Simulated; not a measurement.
Below is the output of a Python script on the Python package of the program (0.2.0) that makes a geometry optimisation of C₃H₁₀B (charge -1), SMILES [BH3-]C(C)C. Write a script that gives it. Level of theory: PBE0, 6-31G* basis, multiplicity 1, D3BJ dispersion.

```xyz
14

B    -0.0197    1.4262   -0.4989
C     0.0206    0.0884    0.4044
C     1.2632   -0.7480    0.0805
C    -1.2544   -0.7385    0.2070
H     0.9612    2.0759   -0.3067
H    -0.0788    1.1428   -1.6557
H    -0.9715    2.0832   -0.2097
H     0.0753    0.3995    1.4704
H     2.1863   -0.1563    0.2626
H     1.2513   -1.0808   -0.9802
H     1.2987   -1.6455    0.7343
H    -1.2310   -1.6360    0.8613
H    -2.1501   -0.1400    0.4803
H    -1.3513   -1.0710   -0.8495
```

Output of `python opt_c3h10b.py`:
```text
converged              True
free_energy_ev         -3945.779140468508
reference_energy_ev    -3945.5624160486846
n_frozen               0
n_occupied             [17, 17]
n_virtual              [63, 63]
pair        before    after (A)
B0-C1        1.6147   1.6454
B0-H4        1.1921   1.2431
B0-H5        1.1925   1.2463
B0-H6        1.1921   1.2431
C1-C2        1.5325   1.5274
C1-C3        1.5324   1.5274
C1-H7        1.1118   1.1069
C2-H8        1.1115   1.0980
C2-H9        1.1117   1.1003
C2-H10       1.1110   1.1071
C3-H11       1.1109   1.1071
C3-H12       1.1114   1.0980
C3-H13       1.1118   1.1003
final angle C1-B0-H4: 110.32 deg
final angle C1-B0-H5: 109.17 deg
final angle C1-B0-H6: 110.32 deg
final angle B0-C1-C2: 111.89 deg
final angle B0-C1-C3: 111.89 deg
final angle B0-C1-H7: 109.24 deg
final angle H4-B0-H5: 108.92 deg
final angle H4-B0-H6: 109.16 deg
final angle H5-B0-H6: 108.92 deg
final angle C2-C1-C3: 109.46 deg
final angle C2-C1-H7: 107.07 deg
final angle C1-C2-H8: 110.77 deg
final angle C1-C2-H9: 109.95 deg
final angle C1-C2-H10: 113.95 deg
final angle C3-C1-H7: 107.07 deg
final angle C1-C3-H11: 113.95 deg
final angle C1-C3-H12: 110.77 deg
final angle C1-C3-H13: 109.95 deg
final angle H8-C2-H9: 106.71 deg
final angle H8-C2-H10: 107.89 deg
final angle H9-C2-H10: 107.26 deg
final angle H11-C3-H12: 107.89 deg
final angle H11-C3-H13: 107.26 deg
final angle H12-C3-H13: 106.71 deg
```

One script that gives this output:

`opt_c3h10b.py`:
```python
"""Geometry optimisation of C3H10B(-)."""

import itertools

import dft as az
from ase import Atoms
from ase.data import atomic_numbers, covalent_radii
import numpy as np

atoms = Atoms(["B", "C", "C", "C", "H", "H", "H", "H", "H", "H", "H", "H", "H", "H"], positions=[
    [-0.0197, 1.4262, -0.4989],
    [0.0206, 0.0884, 0.4044],
    [1.2632, -0.748, 0.0805],
    [-1.2544, -0.7385, 0.207],
    [0.9612, 2.0759, -0.3067],
    [-0.0788, 1.1428, -1.6557],
    [-0.9715, 2.0832, -0.2097],
    [0.0753, 0.3995, 1.4704],
    [2.1863, -0.1563, 0.2626],
    [1.2513, -1.0808, -0.9802],
    [1.2987, -1.6455, 0.7343],
    [-1.231, -1.636, 0.8613],
    [-2.1501, -0.14, 0.4803],
    [-1.3513, -1.071, -0.8495],
])
c3h10b = az.Crystal.molecule_from_ase(atoms)

model = (
    c3h10b.calculation()
    .basis(gaussian="6-31G*")
    .functional("pbe0", dispersion="d3bj")
    .charge(-1)
)
symbols = [site.symbol for site in c3h10b.cartesian_sites]
start = np.array([site.position_ang for site in c3h10b.cartesian_sites], dtype=float)
report = model.relax(force_tolerance=0.005).run().report
end = np.array(report["positions_ang"])

for key in ("converged", "free_energy_ev", "reference_energy_ev", "n_frozen", "n_occupied", "n_virtual"):
    print(f"{key:22s} {report[key]}")

# pairs closer than 1.2 times the sum of covalent radii, before or after
radius = [covalent_radii[atomic_numbers[s]] for s in symbols]
span = lambda where, i, j: np.linalg.norm(where[i] - where[j])
bonded = [(i, j) for i, j in itertools.combinations(range(len(symbols)), 2) if min(span(start, i, j), span(end, i, j)) < 1.2 * (radius[i] + radius[j])]
print("pair        before    after (A)")
for i, j in bonded:
    print(f"{symbols[i]}{i}-{symbols[j]}{j}".ljust(10), f"{span(start, i, j):8.4f} {span(end, i, j):8.4f}")
for first, second in list(itertools.combinations(bonded, 2)):
    shared = set(first) & set(second)
    if shared and symbols[(j := shared.pop())] != "H":
        i, k = sorted((set(first) | set(second)) - {j})
        u, v = end[i] - end[j], end[k] - end[j]
        angle = np.degrees(np.arccos(np.clip(u @ v / np.linalg.norm(u) / np.linalg.norm(v), -1, 1)))
        print(f"final angle {symbols[i]}{i}-{symbols[j]}{j}-{symbols[k]}{k}: {angle:.2f} deg")
with open("c3h10b_opt.xyz", "w") as handle:
    handle.write(f"{len(symbols)}\nrelaxed C3H10B(-)\n")
    handle.writelines(f"{s:2s} {x:11.6f} {y:11.6f} {z:11.6f}\n" for s, (x, y, z) in zip(symbols, end))
```

Notes:
- Total energies depend on the basis set; only differences at equal settings carry meaning.
- The end point is the stationary point reached from this start; no frequency run checks that it is a minimum, and the basis set is modest.
- Total less reference energy is the dispersion correction.
- Anions want diffuse functions, which this basis lacks.
- Hardware and time: 25 s on 1 thread of Arm Neoverse V1 (shared host), peak memory 0.24 GiB.
